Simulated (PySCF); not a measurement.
# C₅H₈F₂O₂: runs on many settings, part 2 of 2

PySCF 2.14.0. Atoms count from 0. The steps go on from the part before.

## 5. J couplings: PW91/MINI

What the job is given:

```
{"job": {"kind": "j", "xc": "PW91", "basis": "MINI", "scf": {"aux": "def2-universal-jkfit"}}, "charge": 0, "multiplicity": 1}
C     -3.093419    -0.302838    -0.062617
C     -1.676772     0.214356    -0.237215
O     -0.826107    -0.896327    -0.518932
C      0.449938    -0.560980    -0.857853
O      1.117320    -0.000393     0.286945
C      2.425929     0.240366     0.177769
F      2.934297     0.127943    -1.062369
C      3.183239     0.588211     1.212572
F      4.490224     0.865161     1.068411
H     -3.421081    -0.803669    -0.969179
H     -3.763004     0.525071     0.152067
H     -3.127464    -1.014124     0.757070
H     -1.331682     0.716071     0.674707
H     -1.623997     0.929038    -1.071763
H      0.956698    -1.483138    -1.167980
H      0.485193     0.183210    -1.676293
H      2.813690     0.684072     2.217541
```

Level: PW91/MINI indirect spin-spin coupling, non-relativistic, gas phase.

The program printed:

```text
final grid: 144640 points
cycle   1  E = -541.0436598782  dE =  1.605e+00  |g| = 7.002e-01  |ddm| = 6.214e+00
cycle   2  E = -540.7140714454  dE =  3.296e-01  |g| = 1.291e+00  |ddm| = 3.043e+00
cycle   3  E = -541.1931694433  dE = -4.791e-01  |g| = 2.002e-01  |ddm| = 2.086e+00
cycle   4  E = -541.2035607404  dE = -1.039e-02  |g| = 1.160e-01  |ddm| = 6.182e-01
cycle   5  E = -541.2085687202  dE = -5.008e-03  |g| = 3.465e-02  |ddm| = 2.750e-01
cycle   6  E = -541.2089776301  dE = -4.089e-04  |g| = 3.504e-03  |ddm| = 5.851e-02
cycle   7  E = -541.2089811955  dE = -3.565e-06  |g| = 1.897e-03  |ddm| = 9.772e-03
cycle   8  E = -541.2089824803  dE = -1.285e-06  |g| = 2.026e-04  |ddm| = 3.795e-03
cycle   9  E = -541.2089824972  dE = -1.689e-08  |g| = 5.465e-05  |ddm| = 5.222e-04
cycle  10  E = -541.2089824981  dE = -9.397e-10  |g| = 1.490e-05  |ddm| = 1.203e-04
converged SCF energy = -541.2089824981

Indirect spin-spin couplings (Hz)
  i      j    bonds     total        FC       PSO       DSO        SD
  0 C    9 H    1     70.412    69.444     0.126     0.842         -
  0 C   10 H    1     69.910    68.984     0.109     0.817         -
  0 C   11 H    1     70.705    69.740     0.123     0.842         -
  0 C   12 H    2     -2.375    -2.161    -0.087    -0.127         -
  0 C   13 H    2     -2.607    -2.385    -0.086    -0.136         -
  0 C   14 H    4     -0.495    -0.227     0.029    -0.297         -
  0 C   15 H    4     -0.349    -0.152     0.021    -0.218         -
  1 C    9 H    2     -3.882    -3.736    -0.074    -0.073         -
  1 C   10 H    2     -1.406    -1.364     0.033    -0.074         -
  1 C   11 H    2     -3.844    -3.720    -0.057    -0.066         -
  1 C   12 H    1     77.318    76.320    -0.249     1.248         -
  1 C   13 H    1     72.794    71.831    -0.272     1.235         -
  1 C   14 H    3      5.621     6.147    -0.002    -0.524         -
  1 C   15 H    3      1.712     1.628    -0.045     0.128         -
  2 O    6 F    4      0.159     0.403    -0.072     0.103    -0.276
  2 O    8 F    5     -0.660    -0.069    -0.348     0.103    -0.347
  2 O    9 H    3     -0.210     0.079    -0.225    -0.064         -
  2 O   10 H    3     -7.104    -7.205    -0.106     0.208         -
  2 O   11 H    3     -0.352     0.012    -0.296    -0.068         -
  2 O   12 H    2     -1.559    -1.224    -0.332    -0.003         -
  2 O   13 H    2     -1.846    -1.550    -0.305     0.009         -
  2 O   14 H    2    -10.977   -10.946     0.012    -0.043         -
  2 O   15 H    2     -1.792    -2.180     0.369     0.019         -
  3 C    6 F    3      7.423     7.087    -0.471     0.272     0.534
  3 C    8 F    4     -1.388    -1.863     0.570    -0.227     0.132
  3 C    9 H    4     -0.425    -0.198    -0.004    -0.223         -
  3 C   10 H    4      0.289     0.565     0.036    -0.313         -
  3 C   11 H    4     -0.440    -0.172     0.007    -0.276         -
  3 C   12 H    3      0.297     0.469    -0.184     0.012         -
  3 C   13 H    3      0.536     0.497    -0.121     0.160         -
  3 C   14 H    1     84.525    83.099    -0.070     1.496         -
  3 C   15 H    1     81.294    79.968    -0.206     1.532         -
  3 C   16 H    4     -0.316    -0.058     0.004    -0.262         -
  4 O    6 F    2     20.222    -2.373    23.327    -0.018    -0.714
  4 O    8 F    3     16.632     8.845    13.499     0.153    -5.865
  4 O   12 H    4     -1.817    -1.400    -0.161    -0.256         -
  4 O   13 H    4     -0.430    -0.255    -0.158    -0.017         -
  4 O   14 H    2     -1.163    -1.019    -0.103    -0.041         -
  4 O   15 H    2     -1.939    -1.760    -0.112    -0.067         -
  4 O   16 H    3      1.008     1.109    -0.023    -0.077         -
  5 C    6 F    1   -378.371  -349.797   -26.316     1.513    -3.772
  5 C    8 F    2      3.045     8.103   -17.946     0.068    12.819
  5 C   14 H    3     -0.156    -0.189    -0.124     0.156         -
  5 C   15 H    3     -0.257    -0.198    -0.150     0.092         -
  5 C   16 H    2      4.832     5.836    -0.924    -0.080         -
  6 F    7 C    2     -4.374     8.181   -22.389    -0.012     9.845
  6 F    8 F    3     60.833    -3.620     9.285     0.153    55.016
  6 F    9 H    7     -0.207     0.001     0.279    -0.494     0.007
  6 F   10 H    7     -0.165     0.011     0.394    -0.574     0.004
  6 F   12 H    6      0.498     0.016     0.996    -0.578     0.064
  6 F   14 H    4     -0.341    -0.927    -0.500     1.087    -0.002
  6 F   15 H    4     -0.503    -0.573    -1.196     1.206     0.060
  6 F   16 H    3     -6.272     0.741    -4.758    -1.987    -0.268
  7 C    8 F    1   -348.791  -332.176   -11.845     1.169    -5.940
  7 C   14 H    4      0.175     0.448    -0.065    -0.208         -
  7 C   15 H    4      0.160     0.480    -0.059    -0.261         -
  7 C   16 H    1    102.916   101.567    -0.094     1.443         -
  8 F   12 H    7      0.204     0.116     0.517    -0.348    -0.081
  8 F   14 H    5      0.707     0.928     0.696    -0.720    -0.196
  8 F   15 H    5      0.438     0.927     0.641    -0.801    -0.328
  8 F   16 H    2     27.731    16.321    13.818    -1.068    -1.340
  9 H   10 H    2     -8.684    -7.143     0.718    -2.259         -
  9 H   11 H    2     -8.339    -6.947     0.701    -2.092         -
  9 H   12 H    3      5.354     7.353     0.554    -2.552         -
  9 H   13 H    3      1.673     1.886     0.037    -0.251         -
  9 H   14 H    5     -0.508     0.092     0.084    -0.684         -
  9 H   15 H    5     -0.344     0.003     0.059    -0.406         -
  9 H   16 H    8     -0.396    -0.000     0.089    -0.485         -
 10 H   11 H    2     -8.721    -7.180     0.718    -2.258         -
 10 H   12 H    3      0.421     0.604     0.052    -0.235         -
 10 H   13 H    3      0.442     0.668     0.050    -0.275         -
 10 H   14 H    5     -0.819     0.218     0.257    -1.294         -
 10 H   15 H    5     -0.694    -0.078     0.188    -0.804         -
 10 H   16 H    8     -0.187     0.001     0.044    -0.233         -
 11 H   12 H    3      1.653     1.810     0.042    -0.199         -
 11 H   13 H    3      5.458     7.482     0.549    -2.574         -
 11 H   14 H    5     -0.725     0.009     0.114    -0.848         -
 11 H   15 H    5     -0.980    -0.007     0.249    -1.222         -
 12 H   13 H    2     -6.616    -5.784     0.415    -1.247         -
 12 H   14 H    4     -1.939    -0.451     0.336    -1.825         -
 12 H   16 H    7      0.385    -0.007    -0.132     0.524         -
 13 H   14 H    4     -1.613    -0.417     0.285    -1.481         -
 13 H   15 H    4      2.533     0.791    -0.463     2.205         -
 13 H   16 H    7     -0.352    -0.001     0.056    -0.406         -
 14 H   15 H    2     -4.865    -4.360     0.383    -0.888         -
 14 H   16 H    5     -1.066    -0.209     0.139    -0.996         -
 15 H   16 H    5     -1.146    -0.147     0.164    -1.163         -
```

Run time: 7.4 s. Hardware: 1 thread of Arm Neoverse V2, shared host.

This basis has no tight s functions, so the Fermi-contact terms are rough.

In short: J(C5,F6) -378.4 Hz, J(C7,F8) -348.8 Hz, J(C7,H16) 102.9 Hz (means over like pairs).

## 6. NMR shieldings: OLYP/MINI

Settings changed since step 5:

```diff
@@ -1,2 +1,2 @@
-{"job": {"kind": "j", "xc": "PW91", "basis": "MINI", "scf": {"aux": "def2-universal-jkfit"}}, "charge": 0, "multiplicity": 1}
+{"job": {"kind": "nmr", "xc": "OLYP", "basis": "MINI", "pop": true, "scf": {"guess": "random", "max_cycle": 54}}, "charge": 0, "multiplicity": 1}
 C     -3.093419    -0.302838    -0.062617
```

With the program's defaults for keys left out, this is: GIAO OLYP/MINI NMR shielding, non-relativistic, gas phase.

The program printed:

```text
start from random orthonormal orbitals
final grid: 144640 points
cycle   1  E = -527.1041324058  dE = -9.571e+01  |g| = 3.020e+00  |ddm| = 2.401e+01
cycle   2  E = -425.6450469089  dE =  1.015e+02  |g| = 4.519e+00  |ddm| = 2.782e+01
cycle   3  E = -497.7144608159  dE = -7.207e+01  |g| = 5.699e+00  |ddm| = 3.324e+01
cycle   4  E = -530.1154283218  dE = -3.240e+01  |g| = 4.040e+00  |ddm| = 1.655e+01
cycle   5  E = -534.5540959367  dE = -4.439e+00  |g| = 2.394e+00  |ddm| = 8.034e+00
cycle   6  E = -540.3421480404  dE = -5.788e+00  |g| = 1.443e+00  |ddm| = 5.829e+00
cycle   7  E = -539.2607234680  dE =  1.081e+00  |g| = 1.944e+00  |ddm| = 4.486e+00
cycle   8  E = -541.0766613231  dE = -1.816e+00  |g| = 5.399e-01  |ddm| = 3.999e+00
cycle   9  E = -541.0867116676  dE = -1.005e-02  |g| = 5.566e-01  |ddm| = 1.882e+00
cycle  10  E = -541.1595565026  dE = -7.284e-02  |g| = 2.916e-01  |ddm| = 1.469e+00
cycle  11  E = -541.1962573228  dE = -3.670e-02  |g| = 8.640e-02  |ddm| = 5.931e-01
cycle  12  E = -541.1992390306  dE = -2.982e-03  |g| = 3.007e-02  |ddm| = 2.067e-01
cycle  13  E = -541.1995622964  dE = -3.233e-04  |g| = 6.536e-03  |ddm| = 6.154e-02
cycle  14  E = -541.1995762253  dE = -1.393e-05  |g| = 1.863e-03  |ddm| = 1.286e-02
cycle  15  E = -541.1995773663  dE = -1.141e-06  |g| = 3.483e-04  |ddm| = 3.628e-03
cycle  16  E = -541.1995774112  dE = -4.487e-08  |g| = 7.450e-05  |ddm| = 7.496e-04
cycle  17  E = -541.1995774129  dE = -1.722e-09  |g| = 2.362e-05  |ddm| = 1.604e-04
cycle  18  E = -541.1995774131  dE = -1.837e-10  |g| = 6.542e-06  |ddm| = 4.967e-05
converged SCF energy = -541.1995774131

GIAO shielding tensors (ppm)
atom      isotropic    diamagn.    paramagn.     s11        s22        s33       span
  0 C      197.635     238.629     -40.994    190.520    196.940    205.445     14.925
  1 C      156.513     236.849     -80.336    128.030    144.239    197.269     69.238
  2 O      333.560     370.986     -37.426    265.745    350.178    384.757    119.011
  3 C      134.111     238.950    -104.839    107.475    131.768    163.091     55.616
  4 O      267.276     372.847    -105.570    198.622    291.502    311.705    113.083
  5 C      101.213     246.931    -145.718     64.222     99.741    139.678     75.456
  6 F      287.568     458.869    -171.301    170.661    280.054    411.990    241.329
  7 C      121.008     249.692    -128.684     64.618    142.322    156.085     91.467
  8 F      377.693     452.352     -74.659    170.617    405.183    557.278    386.661
  9 H       29.127      27.024       2.102     23.630     27.067     36.684     13.054
 10 H       29.491      27.803       1.688     23.969     26.476     38.027     14.058
 11 H       29.074      24.906       4.169     23.571     27.286     36.366     12.795
 12 H       27.050      23.391       3.659     19.986     29.449     31.716     11.729
 13 H       28.075      26.495       1.579     22.845     28.722     32.656      9.811
 14 H       25.356      25.905      -0.549     18.926     26.646     30.496     11.569
 15 H       25.984      25.186       0.798     19.761     27.755     30.436     10.675
 16 H       24.343      24.684      -0.342     19.622     26.155     27.251      7.630
```

It took 11 s on 1 thread of Arm Neoverse V2, shared host.

The run ended normally, but its values are not to be used for the molecule: the basis MINI is minimal. Its shieldings differ from those of step 2 (PBE0/pcSseg-1) by up to 80 ppm (C5).

## 7. Run by run: spin-spin couplings

Couplings (Hz), each a mean over the pairs like the one named, with basis size and wall time:

```csv
run,C5–F6,C7–F8,C7–H16,C3–H14,C1–H12,C0–H9,F8–H16,functions,time
KT3/IGLO-II,-433.6,-372.1,217.7,173.1,146.1,131.1,77.1,246,37 s
PW91/MINI,-378.4,-348.8,102.9,82.9,75.1,70.3,27.7,53,7.4 s
```

## 8. Results

What follows sums up all 2 parts.

```
                                                              quantity                                            value
                                ¹³C shifts against TMS (PBE0/pcSseg-1)               165.5, 127.6, 97.0, 70.3, 17.3 ppm
¹H shifts against TMS (PBE0/pcSseg-1, means over atoms taken as alike)                       6.64, 5.56, 3.82, 1.36 ppm
                                ¹⁷O shifts against H2O (PBE0/pcSseg-1)                                  117.5, 79.2 ppm
                              ¹⁹F shifts against CFCl3 (PBE0/pcSseg-1)                               -123.9, -226.0 ppm
                                       lowest singlet (PBE0/def2-SVPD)                      5.74 eV (216 nm), f = 0.015
                              brightest single state of those computed                      state 5, 7.17 eV, f = 0.316
                                                        lowest triplet                                          4.31 eV
                           largest coupling of the table (KT3/IGLO-II)                         ¹J(C,F) C5–F6, -433.6 Hz
                               range of J(C5,F6), mean over like pairs                              -433.6 to -378.4 Hz
                                         property runs in this session  5, of which 0 failed and 2 gave unsound results
```

Single values in the summary come from the first sound run of each kind (PBE0/pcSseg-1; PBE0/def2-SVPD; KT3/IGLO-II), which need not be the best level. C5 (alkene carbon bearing oxygen bonded to F) lies farthest downfield among carbon, at 165.5 ppm; an sp2 carbon further deshielded by the attached heteroatom. The most deshielded hydrogen is H16 (hydrogen on a β carbon of an enol-ether or enamine type C=C bonded to F), at 6.64 ppm: olefinic region. At PBE0/def2-SVPD, states above −ε(HOMO) (6.67 eV) lie where TDDFT describes them poorly and they hang on the basis; the brightest is among them. Of the pairs tabulated at KT3/IGLO-II, C5–F6 couples most strongly (-433.6 Hz; Fermi contact -428.6 Hz). Couplings across rotatable bonds belong to this one conformer; where others are populated, the observed values are averages. Density functionals describe couplings to fluorine poorly, F–F couplings above all, so those rows are rough. The coupling C5–F6, as a mean over pairs of its kind, runs from -433.6 Hz (KT3/IGLO-II) to -378.4 Hz (PW91/MINI). Couplings from bases without tight functions are rough.
